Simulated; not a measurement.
**GdCo3 (AuCu3 type): response to moved atoms and strain**

Aim: move atoms of GdCo3 (AuCu3 type) or strain its cell, and read the forces, the stress and the rise in energy. The start comes from a prototype table, not from a measured structure.

Computed with an electronic-structure code (DFT PBE+U (U_eff = 6 eV on Gd 4f), scalar-relativistic, plane waves, PAW, unless a step's input says otherwise).

2 further runs of the same task are left out: 1 that didn't finish, 1 set aside as unsound or not needed. Runs told in other sessions of the task aren't counted.

### 1 The starting structure

Symmetry: Pm-3m, No. 221, cubic system. The conventional cell has a = 3.893 Å, b = 3.893 Å, c = 3.893 Å, α = 90.00°, β = 90.00°, γ = 90.00°. Around Gd (site symmetry m-3m) lie 12 Co at 2.75 Å. Co (site symmetry 4/mmm) is surrounded by 4 Gd at 2.75 Å and 8 Co at 2.75 Å.

As a file:

```
CELL_PARAMETERS angstrom
3.89309 0.00000 0.00000
0.00000 3.89309 0.00000
0.00000 0.00000 3.89309
ATOMIC_POSITIONS crystal
Gd 0.00000 0.00000 0.00000
Co 0.00000 0.50000 0.50000
Co 0.50000 0.50000 0.00000
Co 0.50000 0.00000 0.50000
```

This cell comes from an earlier session at PBE+U (U_eff = 6 eV on Gd 4f): 14.751 Å³/atom at 0.09 GPa, on a 8×8×8 mesh.

The changes: atom 4 (Co) moved 0.2 Å along x; strain e5 = -0.01, atoms carried along.

### 2 Atom 4 (Co) moved 0.2 Å along x

input.yaml

```yaml
crystal:
  lattice:
    - [3.8930853298, 0.0, 0.0]
    - [0.0, 3.8930853298, 0.0]
    - [0.0, 0.0, 3.8930853298]
  atoms:
    - { symbol: Gd, position: [0.0, 0.0, 0.0], spin: 7.87 }
    - { symbol: Co, position: [0.0, 0.5, 0.5], spin: -1.44 }
    - { symbol: Co, position: [0.5, 0.5, 0.0], spin: -1.44 }
    - { symbol: Co, position: [0.5513731355, 0.0, 0.5], spin: -1.44 }
basis:
  ecutwfc: 420
  ecutrho_ratio: 4
kpoints:
  mp_grid: { grid: [8, 8, 8] }
hamiltonian:
  xc: pbe
  hubbard: { sites: [{ species: Gd, l: f, u_eff: 6.0 }] }
scf:
  occupations: { method: gaussian, width: 0.05 }
  lower_state_search: "off"
output:
  forces: true
  stress: true
  eigenvalues: true
  populations: true
  hubbard: { sites: [{ species: Gd, l: f }] }
  write_density: true
  write_potential: true
  elf: true
  volumetric_format: npy
magnetization:
  spin_polarized: true
checkpoint:
  read: start.run
  write: ck
  compress: false
  write_wavefunctions: false
  write_every: 100000
```

start.run holds the converged state of the cell before the atoms were moved.

On the command line:

```
$ dft run input.yaml --threads 2 --pin off --max-ram 2662MiB --backend cpu --events-out ev --progress --plain --runs-dir out
```

The program printed:

```text
Warning: checkpoint.read: the run can stay near the saved state's solution: 1 site(s) moved relative to the saved geometry (max |Δs| = 5.137e-2 fractional); the SCF starts from the saved state under `checkpoint.density_extrapolation: transplant`, in force with no word given. A run without `checkpoint.read` takes nothing of the state. A lower free energy from it at the same positions (and U, V and field ramp, if any), with starting moments typed, shows a solution that this start missed, and an equal or higher one rules none out (checkpoint.read, Limitations, in the input reference)
Warning: RAYON_NUM_THREADS=2 ignored (pool sized by the plan → 2); use --threads N
Gd: projections on atomic orbitals take those of the free atom [Kr 4d10] 4f7 5s2 5p6 5d1 6s2, of charge +0.00 (hamiltonian.pseudopotentials.projection_atoms); the dataset's partial waves leave at most 2.5e-4 of an orbital's norm unspanned inside its sphere
Co: projections on atomic orbitals take those of the free atom [Ne] 3s2 3p6 3d7 4s2, of charge +0.00 (hamiltonian.pseudopotentials.projection_atoms); the dataset's partial waves leave at most 1.4e-6 of an orbital's norm unspanned inside its sphere
Engine: dft, aarch64-unknown-linux-gnu
Pseudopotentials: kind: paw
Pseudopotential: Gd, paw, valence charge 18, recommended cutoff 420 eV (normal), Gd.paw
Pseudopotential: Co, paw, valence charge 17, recommended cutoff 420 eV (normal), Co.paw
Functional definition: PBE
  parameter kappa = 0.804
  parameter beta = 0.06672455060314922
  exchange = pbe_x(kappa = kappa, mu = beta*pi^2/3)
  correlation = pbe_c(beta = beta)
Crystal: 4 atoms, lattice volume = 59.004 Å³
Basis set: ecut = 420 eV, 1189 PW (Γ), exchange–correlation on 54×54×54 points (8 copies of the dense FFT grid, shifted against one another)
Bands: 49, of which v1, the nominal top of the filled ones, is band 35 counted from 1 (34 counted from 0)
Symmetry: 4 space group operations
Space group: Pmm2 (ITA 25), of the structure as read, at distance tolerance 3.9e-5 Å
Magnetic group: BNS 25.57 (UNI 155), of the structure as read, at distance tolerance 3.9e-5 Å
k-points: 125 of 512 (time reversal used)
Non-local potential: Gd, projectors of the file, l = 0: 3, l = 1: 2, l = 2: 2, l = 3: 3
Non-local potential: Co, projectors of the file, l = 0: 3, l = 1: 2, l = 2: 3, l = 3: 1
PAW form: soft (Blöchl's): semilocal exchange-correlation on the pseudo side does not see the compensation charge
PAW one-centre angular grid: Gd, 590 points (default); XC on 64 Gauss nodes
PAW one-centre angular grid: Co, 590 points (default); XC on 64 Gauss nodes
Initial density: read from a saved state, or passed on in memory by an earlier SCF of this step, an earlier step, the calling program or the single point that the run made first, carried with its atoms to this geometry
Starting moments: Σ|m| = 12.19 μB on 4 of 4 sites; this step starts from the density that it was given
Initial wavefunctions: pseudopotential atomic-orbital guess
Functional: x = pbe(κ = 0.804, μ = 0.2195149727645171), c = pbe(β = 0.06672455060314922)
iter 1 solved again at ethr=3.47e-4 eV; its pass at ethr=3.10e-3 eV (dr2=2.39e-1 eV) is discarded
SCF iter   1: F=—  HF=-24709.500601 eV  |F-HF|=—  |Δ(HF+E_count)|=         —  Δρ=2.66e-2 (↑2.66e-2 ↓8.59e-3)  dr2=2.40e-1  dr2_m=9.79e-2  M=3.734 μB ∫|m|=11.659 μB  β_m=0.30  ethr=3.47e-4  ⟨swp⟩=2.2  Hψ=64583  notcnv=0
preconditioner: auto → Kerker (q_TF=auto, 2.800 Å⁻¹)  [metal: Δε(μ)=0.001 eV  Ē_g=9.907 eV  σ=0.050 eV  W_gap=0.01  n_scr=26 (ndim 8)  ℏωp=31.7 eV  f_vac=0.000  D(μ)=4.93/eV (n_scr^D=56)]
spin=Collinear: Kerker preconditioning applied to the charge; magnetization (m = ρ↑ − ρ↓) channel mixes plain (no charge-response kernel on spin).
SCF iter   2: F=—  HF=-24709.527253 eV  |F-HF|=—  |Δ(HF+E_count)|=   2.67e-2  Δρ=3.31e-2 (↑3.31e-2 ↓8.82e-3)  dr2=8.21e-1  dr2_m=1.08e-1  M=3.750 μB ∫|m|=11.641 μB  β_m=0.18  ethr=3.47e-4  ⟨swp⟩=2.1  Hψ=16090  notcnv=0  recentre
SCF iter   3: F=—  HF=-24709.511204 eV  |F-HF|=—  |Δ(HF+E_count)|=   1.60e-2  Δρ=2.44e-2 (↑2.44e-2 ↓7.57e-3)  dr2=2.97e-1  dr2_m=7.00e-2  M=3.744 μB ∫|m|=11.647 μB  β_m=0.07  ethr=3.47e-4  ⟨swp⟩=2.1  Hψ=16348  notcnv=0  defer=32
SCF iter   4: F=—  HF=-24709.509470 eV  |F-HF|=—  |Δ(HF+E_count)|=   1.73e-3  Δρ=1.19e-2 (↑1.19e-2 ↓4.68e-3)  dr2=6.00e-2  dr2_m=2.24e-2  M=3.747 μB ∫|m|=11.643 μB  β_m=0.15  ethr=3.47e-4  ⟨swp⟩=2.0  Hψ=15302  notcnv=0  defer=290
SCF iter   5: F=—  HF=-24709.513966 eV  |F-HF|=—  |Δ(HF+E_count)|=   4.50e-3  Δρ=2.71e-3 (↑2.71e-3 ↓1.75e-3)  dr2=1.19e-2  dr2_m=6.83e-4  M=3.749 μB ∫|m|=11.640 μB  β_m=0.28  ethr=8.70e-5  ⟨swp⟩=2.0  Hψ=22085  notcnv=0  defer=517
SCF iter   6: F=—  HF=-24709.513118 eV  |F-HF|=—  |Δ(HF+E_count)|=   8.49e-4  Δρ=5.13e-3 (↑5.13e-3 ↓1.25e-3)  dr2=2.05e-2  dr2_m=2.33e-3  M=3.752 μB ∫|m|=11.634 μB  β_m=0.23  ethr=1.73e-5  ⟨swp⟩=2.1  Hψ=16687  notcnv=0  defer=517
SCF iter   7: F=—  HF=-24709.512284 eV  |F-HF|=—  |Δ(HF+E_count)|=   8.34e-4  Δρ=1.91e-3 (↑1.91e-3 ↓7.37e-4)  dr2=3.64e-3  dr2_m=3.29e-4  M=3.751 μB ∫|m|=11.635 μB  β_m=0.24  ethr=1.73e-5  ⟨swp⟩=1.3  Hψ=11247  notcnv=0  defer=517
SCF iter   8: F=—  HF=-24709.511848 eV  |F-HF|=—  |Δ(HF+E_count)|=   4.36e-4  Δρ=8.04e-4 (↑8.04e-4 ↓4.16e-4)  dr2=6.39e-4  dr2_m=8.29e-5  M=3.751 μB ∫|m|=11.635 μB  β_m=0.58  ethr=5.28e-6  ⟨swp⟩=1.4  Hψ=11298  notcnv=0  defer=517
SCF iter   9: F=—  HF=-24709.511862 eV  |F-HF|=—  |Δ(HF+E_count)|=   1.38e-5  Δρ=7.96e-4 (↑7.96e-4 ↓1.94e-4)  dr2=5.18e-4  dr2_m=5.69e-5  M=3.751 μB ∫|m|=11.636 μB  β_m=0.70  ethr=9.26e-7  ⟨swp⟩=2.1  Hψ=16497  notcnv=0  defer=517
SCF iter  10: F=—  HF=-24709.511849 eV  |F-HF|=—  |Δ(HF+E_count)|=   1.23e-5  Δρ=1.87e-4 (↑1.87e-4 ↓5.33e-5)  dr2=2.49e-5  dr2_m=2.89e-6  M=3.751 μB ∫|m|=11.636 μB  β_m=0.85  ethr=7.50e-7  ⟨swp⟩=1.1  Hψ=10717  notcnv=0  defer=517
SCF iter  11: F=—  HF=-24709.511843 eV  |F-HF|=—  |Δ(HF+E_count)|=   6.27e-6  Δρ=2.87e-4 (↑2.87e-4 ↓6.88e-5)  dr2=6.37e-5  dr2_m=6.82e-6  M=3.751 μB ∫|m|=11.635 μB  β_m=0.85  ethr=3.60e-8  ⟨swp⟩=1.7  Hψ=12183  notcnv=0  defer=574
SCF iter  12: F=—  HF=-24709.511841 eV  |F-HF|=—  |Δ(HF+E_count)|=   1.90e-6  Δρ=5.68e-5 (↑5.68e-5 ↓1.88e-5)  dr2=2.72e-6  dr2_m=2.33e-7  M=3.751 μB ∫|m|=11.636 μB  β_m=0.68  ethr=3.60e-8  ⟨swp⟩=1.4  Hψ=11366  notcnv=0  defer=582
SCF iter  13: F=—  HF=-24709.511841 eV  |F-HF|=—  |Δ(HF+E_count)|=   6.44e-8  Δρ=2.85e-5 (↑2.85e-5 ↓1.84e-5)  dr2=8.16e-7  dr2_m=1.90e-8  M=3.751 μB ∫|m|=11.636 μB  β_m=0.51  ethr=3.94e-9  ⟨swp⟩=2.2  Hψ=17387  notcnv=0  defer=595
iter 14 met the thresholds in force, and the SCF goes on: an eigenvalue changes by 1.34 meV, over its tolerance of 0.50 meV (output.eigenvalues, Limitations)
SCF iter  14: F=-24709.511841 eV  HF=-24709.511841 eV  |F-HF|=4.56e-8  |Δ(HF+E_count)|=   9.12e-8  Δρ=7.47e-6 (↑7.47e-6 ↓4.62e-6)  dr2=5.83e-8  dr2_m=1.83e-9  M=3.751 μB ∫|m|=11.636 μB  β_m=0.76  ethr=1.45e-10  ⟨swp⟩=12.4  Hψ=91489  notcnv=0
SCF iter  15: F=-24709.511841 eV  HF=-24709.511841 eV  |F-HF|=2.99e-7  |Δ(HF+E_count)|=   8.41e-9  Δρ=2.00e-5 (↑2.00e-5 ↓5.42e-6)  dr2=3.28e-7  dr2_m=3.01e-8  M=3.751 μB ∫|m|=11.636 μB  β_m=0.47  ethr=8.44e-11  ⟨swp⟩=1.9  Hψ=12529  notcnv=0  recentre
SCF iter  16: F=-24709.511841 eV  HF=-24709.511841 eV  |F-HF|=4.18e-8  |Δ(HF+E_count)|=   8.25e-9  Δρ=8.63e-6 (↑8.63e-6 ↓1.21e-6)  dr2=4.85e-8  dr2_m=7.69e-9  M=3.751 μB ∫|m|=11.636 μB  ethr=8.44e-11  ⟨swp⟩=7.1  Hψ=69858  notcnv=0
SCF 1 converged in 16 iterations: F = -24709.511841 eV  dr2 = 4.85e-8
SCF converged after 16 iterations
an eigenvalue changed by more than its tolerance at an iteration that met the thresholds in force, so the SCF went on 1 time: the last check found none over its tolerance
Magnetization: 3.7507 μB (36.3754 up, 32.6246 down)
Absolute magnetization: 11.6366 μB (∫|ρ↑−ρ↓|, with the PAW one-centre terms)
Spin contamination: 3.4920 ħ² per cell (⟨S²⟩ above its minimum at these occupations)
Per-site moments (μB) at R_I (Å): [(7.105752232264095, 1.0787832956004981), (-1.3181445199119204, 1.0787832956004981), (-1.3047508258834062, 1.1355411525312717), (-1.2764649239518062, 1.0787832956004981)]
Free energy (F): -24709.511841 eV
Harris-Foulkes:  -24709.511841 eV  (|F-HF|=4.18e-8)
Internal energy: -24709.506095 eV  (E = F + TS)
E sigma→0 (E₀):  -24709.508968 eV
Entropy (-TS):   -0.005746 eV (-1.436 meV/atom)
Fermi energy:    16.893495 eV
--- Per-component energies (eV) ---
  E_band       = -753.796016
  E_kinetic    = 1773.831305
  E_local      = -10992.443584  (includes V_loc(G=0)·N_el)
  E_nonlocal   = 1659.174709
  E_hartree    = 4640.576537
  E_xc         = -711.205118
  E_vxc        = -869.573599  (∫ρ·V_xc dr)
  E_hubbard    = 0.149440  (on-site DFT+U / exact-exchange correction)
  E_vhub       = -20.799878  (the Hubbard potential's part of the band-sum identity)
  E_paw        = -11002.460379  (= ΣΔE_a)
  E_vpaw       = -1585.140682  (= ΣTr[D̂ρ^β])
  E_aug_tail   = 0.000246  (compensation charges beyond the density's cutoff)
  E_ewald      = -10077.129252
  E_smearing   = -0.005746  (= −TS)
  E_closure    = -0.000000  (closes the sum)
  Σ components = -24709.511841   (vs F -24709.511841, Δ=0.00e0)
--- Forces (eV/Å), atoms counted from 1 ---
  atom   1  Gd     1.07815849     0.00000000     0.00000000
  atom   2  Co     0.03701111     0.00000000     0.00000000
  atom   3  Co     0.09676941     0.00000000     0.00000000
  atom   4  Co    -1.21197248     0.00000000     0.00000000
  max |Σ_I F_I| component: 3.35e-5 eV/Å
--- Stress (GPa, compression-positive) ---
        0.494428       0.000000       0.000000
        0.000000       0.753435       0.000000
        0.000000       0.000000       1.585288
  P = ⅓ Tr σ = 0.9444 GPa (9.444 kbar)
--- Band table (eV; the first three rows and the last of 250) ---
  k-point 0 ↑: bands = ["-76.9086", "-76.8945", "-76.8817", "-40.2741", "-40.2668", "-40.2598", "-40.2158", "-40.2125", "-40.2039", "-40.1883", "-40.1816", "-40.1772", "-27.0690", "-4.5820", "-4.5689", "-4.5595", "9.8371", "10.2492", "10.2497", "10.2501", "10.2660", "10.2686", "10.2689", "10.2776", "13.2168", "13.2492", "14.3451", "14.3723", "14.3850", "14.4850", "16.1720", "16.1764", "16.2455", "17.2629", "17.3428", "17.7261", "17.7357", "17.7464", "17.7490", "19.9081", "20.1082", "20.1210", "20.2617", "20.5451", "22.7688", "22.8284", "22.8498", "26.9678", "27.4877"]
  k-point 1 ↑: bands = ["-76.9084", "-76.8946", "-76.8819", "-40.2728", "-40.2656", "-40.2570", "-40.2155", "-40.2124", "-40.2035", "-40.1899", "-40.1846", "-40.1787", "-27.0671", "-4.6242", "-4.5686", "-4.5596", "10.0496", "10.2428", "10.2504", "10.2508", "10.2526", "10.2713", "10.2720", "10.2730", "13.3562", "13.3693", "14.4209", "14.4428", "14.4656", "14.5383", "16.1042", "16.2318", "16.2975", "17.2236", "17.2975", "17.4866", "17.5115", "17.7045", "17.7327", "18.9179", "19.9806", "20.0242", "20.2171", "21.0229", "22.7897", "22.9434", "23.0321", "26.4756", "27.3796"]
  k-point 2 ↑: bands = ["-76.9077", "-76.8947", "-76.8824", "-40.2696", "-40.2626", "-40.2493", "-40.2150", "-40.2118", "-40.2025", "-40.1943", "-40.1928", "-40.1825", "-27.0624", "-4.7240", "-4.5681", "-4.5600", "10.2194", "10.2283", "10.2502", "10.2506", "10.2617", "10.2770", "10.2796", "10.6547", "13.5996", "13.6928", "14.6208", "14.6315", "14.6671", "14.7757", "15.9114", "16.3748", "16.4303", "16.8775", "16.9530", "17.0796", "17.3417", "17.5343", "17.6809", "17.7192", "19.5385", "19.5753", "19.9822", "21.4344", "22.7289", "23.5910", "23.6555", "25.3869", "27.5984"]
  k-point 124 ↓: bands = ["-78.4800", "-78.4556", "-78.4328", "-42.0041", "-41.9150", "-41.8686", "-41.7093", "-41.6909", "-41.6622", "-41.6362", "-41.6275", "-41.5967", "-23.8607", "-2.4528", "-2.4357", "-2.4270", "12.7748", "12.7753", "12.8008", "14.1140", "14.7000", "14.7537", "14.7670", "14.9350", "14.9583", "14.9826", "15.5068", "15.6011", "16.1429", "16.1575", "16.2009", "16.4633", "18.4962", "18.5323", "18.5456", "19.3151", "19.3175", "19.3883", "21.5148", "21.5176", "21.5209", "21.5736", "21.5806", "21.5857", "21.6565", "24.0904", "24.1471", "26.9034", "28.5657"]
Occupation matrices written to <dir>
--- Löwdin populations: 4 sites ---
  site symbol       q [e]    m [muB]
     0     Gd     18.5912     7.5805
     1     Co     16.6333    -1.3301
     2     Co     16.6352    -1.3258
     3     Co     16.6402    -1.2891
  spilling = 0.007249 (of n_electrons = 69.000000)
--- Occupation matrices: 1 shell (run DFT+U table (all-electron-ortho-atomic); ε = 1.77e-5) ---
  Gd0 f_4F: site group C2v (mm2)
  Gd0 f_4F up     Tr n = 6.9914  λ = 0.998 0.998 0.998 0.999 0.999 0.999 1.000  [xz2 0.65 (T2u 1.00) A1(1.00) | 2× z(x2-y2) 0.50 (T2u 1.00) B1(0.50) | x(x2-3y2) 0.65 (T1u 1.00) A1(1.00) | z3 1.00 (T1u 1.00) B2(1.00) | y(3x2-y2) 0.62 (T1u 1.00) B1(1.00) | xyz 1.00 (A2u 1.00) A2(1.00)]
  Gd0 f_4F dn     Tr n = 0.0415  λ = 0.005 0.005 0.005 0.006 0.006 0.006 0.007  [x(x2-3y2) 0.76 (T1u 0.98) A1(1.00) | y(3x2-y2) 0.69 (T1u 1.00) B1(1.00) | z3 1.00 (T1u 1.00) B2(1.00) | yz2 0.69 (T2u 1.00) B1(1.00) | z(x2-y2) 1.00 (T2u 1.00) B2(1.00) | xz2 0.76 (T2u 0.98) A1(1.00) | xyz 1.00 (A2u 1.00) A2(1.00)]
  Tr n, λ and their labels are of the run-group-symmetrised matrices; stabiliser: 4 of 8 elements of G0×{1,Θ} (closed), max defect 8.3e-16 at τ = 3.8e-6
```

It took 98 s on 2 threads of Arm Neoverse V1, shared host; peak memory 0.86 GiB.

Result: volume 14.751 Å³/atom, pressure 0.94 GPa, metallic, spin moments in the atoms' spheres Gd 7.11; Co -1.32, -1.30, -1.28 μB.

Forces on the atoms, as numbers:

```csv
atom,x (eV/Å),y (eV/Å),z (eV/Å)
Gd1,1.078,0.000,0.000
Co2,0.037,0.000,0.000
Co3,0.097,0.000,0.000
Co4,-1.212,0.000,0.000
```

Density in a lattice plane of the grid's cell (edges 3.89 and 3.89 Å, at 0.000 of the third edge), which holds Gd and Co.

Values in e/Å³, 12 rows by 12 columns:
```
10.33  7.52  2.95  0.66  0.22  0.15  0.15  0.16  0.24  0.67  2.95  7.51
 4.16  2.95  1.22  0.37  0.20  0.19  0.21  0.22  0.25  0.41  1.24  2.95
 0.85  0.65  0.37  0.21  0.22  0.30  0.41  0.44  0.37  0.32  0.43  0.68
 0.25  0.22  0.18  0.20  0.35  1.04  2.54  2.76  1.39  0.47  0.29  0.26
 0.16  0.15  0.15  0.21  0.64  3.92 16.43 18.94  5.81  0.88  0.31  0.20
 0.15  0.14  0.15  0.21  0.85  7.21 38.69 45.83 11.32  1.16  0.33  0.20
 0.16  0.15  0.15  0.21  0.64  3.92 16.43 18.94  5.81  0.88  0.31  0.20
 0.25  0.22  0.18  0.20  0.35  1.04  2.54  2.76  1.39  0.47  0.29  0.26
 0.85  0.65  0.37  0.21  0.22  0.30  0.41  0.44  0.37  0.32  0.43  0.68
 4.16  2.95  1.22  0.37  0.20  0.19  0.21  0.22  0.25  0.41  1.24  2.95
10.33  7.52  2.95  0.66  0.22  0.15  0.15  0.16  0.24  0.67  2.95  7.51
13.58 10.32  4.16  0.85  0.24  0.14  0.12  0.14  0.25  0.85  4.16 10.33
```
Columns run along the first of these edges and rows up along the second, over one cell in 12 and 12 even steps from the bottom left corner. Atoms in the plane (fractional): Gd at (0.00, 0.00), Co at (0.55, 0.50).

ELF in the same plane.

Ten even steps from ' ' (0.07) to '@' (0.98):
```
::==**%%%%##==..    ..::::::..    ..==**%%%%**==
####%%%%##**--..    ..::::::....  ..--**##%%%%##
%%%%%%##**==::    ....::::::::....  ..==**##%%%%
######**==::    ......................::--++**##
====--::..      ........    ..............::--==
......        ..........................    ....
          ..........::::--------::..........    
..................::--++##%%##**==::............
::::::::::....  ..::==##@@@@@@%%**--......::::::
::::::::::::..  ..::++%%@@@@@@@@**--......::::::
::::::::::....  ..::==##@@@@@@%%**--......::::::
..................::--++##%%##**==::............
          ..........::::--------::..........    
......        ..........................    ....
====--::..      ........    ..............::--==
######**==::    ......................::--++**##
%%%%%%##**==::    ....::::::::....  ..==**##%%%%
####%%%%##**--..    ..::::::....  ..--**##%%%%##
::==**%%%%##==..    ..::::::..    ..==**%%%%**==
  ::++##%%##++::    ..::::::..    ::==##%%##++::
```
Columns run along the first of these edges and rows up along the second, over one cell in 24 and 20 even steps from the bottom left corner. Atoms in the plane (fractional): Gd at (0.00, 0.00), Co at (0.55, 0.50).

Both are smooth fields of the valence electrons: close to the nuclei they are not physical.

Spin density (up less down) in a lattice plane of the grid's cell (edges 3.89 and 3.89 Å, at 0.000 of the third edge), which holds Gd and Co.

Ten even steps from ' ' (-5.24 e/Å³) to '@' (15.49 e/Å³):
```
%%##**==--::::::::::::::::::::::::::::::--==**##
++++==--::::::::::::::::::::::::::::::::::--==++
------::::::::::::::::::::::::::::::::::::::----
::::::::::::::::::::::::::::::::::::::::::::::::
::::::::::::::::::::::::::::::::::::::::::::::::
::::::::::::::::::::::::::::::::::::::::::::::::
::::::::::::::::::::::::::::::::::::::::::::::::
::::::::::::::::::::::::::..::::::::::::::::::::
::::::::::::::::::::::::..  ....::::::::::::::::
::::::::::::::::::::::..      ..::::::::::::::::
::::::::::::::::::::::::..  ....::::::::::::::::
::::::::::::::::::::::::::..::::::::::::::::::::
::::::::::::::::::::::::::::::::::::::::::::::::
::::::::::::::::::::::::::::::::::::::::::::::::
::::::::::::::::::::::::::::::::::::::::::::::::
::::::::::::::::::::::::::::::::::::::::::::::::
------::::::::::::::::::::::::::::::::::::::----
++++==--::::::::::::::::::::::::::::::::::--==++
%%##**==--::::::::::::::::::::::::::::::--==**##
@@%%**==--::::::::::::::::::::::::::::::--==**%%
```
Columns run along the first of these edges and rows up along the second, over one cell in 24 and 20 even steps from the bottom left corner. Atoms in the plane (fractional): Gd at (0.00, 0.00), Co at (0.55, 0.50).

[end of part 1 of 2]
